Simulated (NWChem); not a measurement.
System: C$_{3}$H$_{8}$O$_{2}$; SMILES COCCO

Program: NWChem. Each level has its own optimisation. Brackets give each atom's bonded neighbours. One conformer.

| level | r C–O [C(HHHO)–O(CC)] (Å) | r C–O [C(CHHO)–O(CC)] (Å) | r C–C (Å) | r C–O [C(CHHO)–O(CH)] (Å) | dipole (D) |
|---|---|---|---|---|---|
| Hartree-Fock/3-21G | 1.433 | 1.431 | 1.522 | 1.441 | 2.56 |
| B3LYP/3-21G | 1.454 | 1.452 | 1.531 | 1.459 | 2.33 |
| PBE0/def2-SVP | 1.392 | 1.393 | 1.518 | 1.400 | 2.01 |
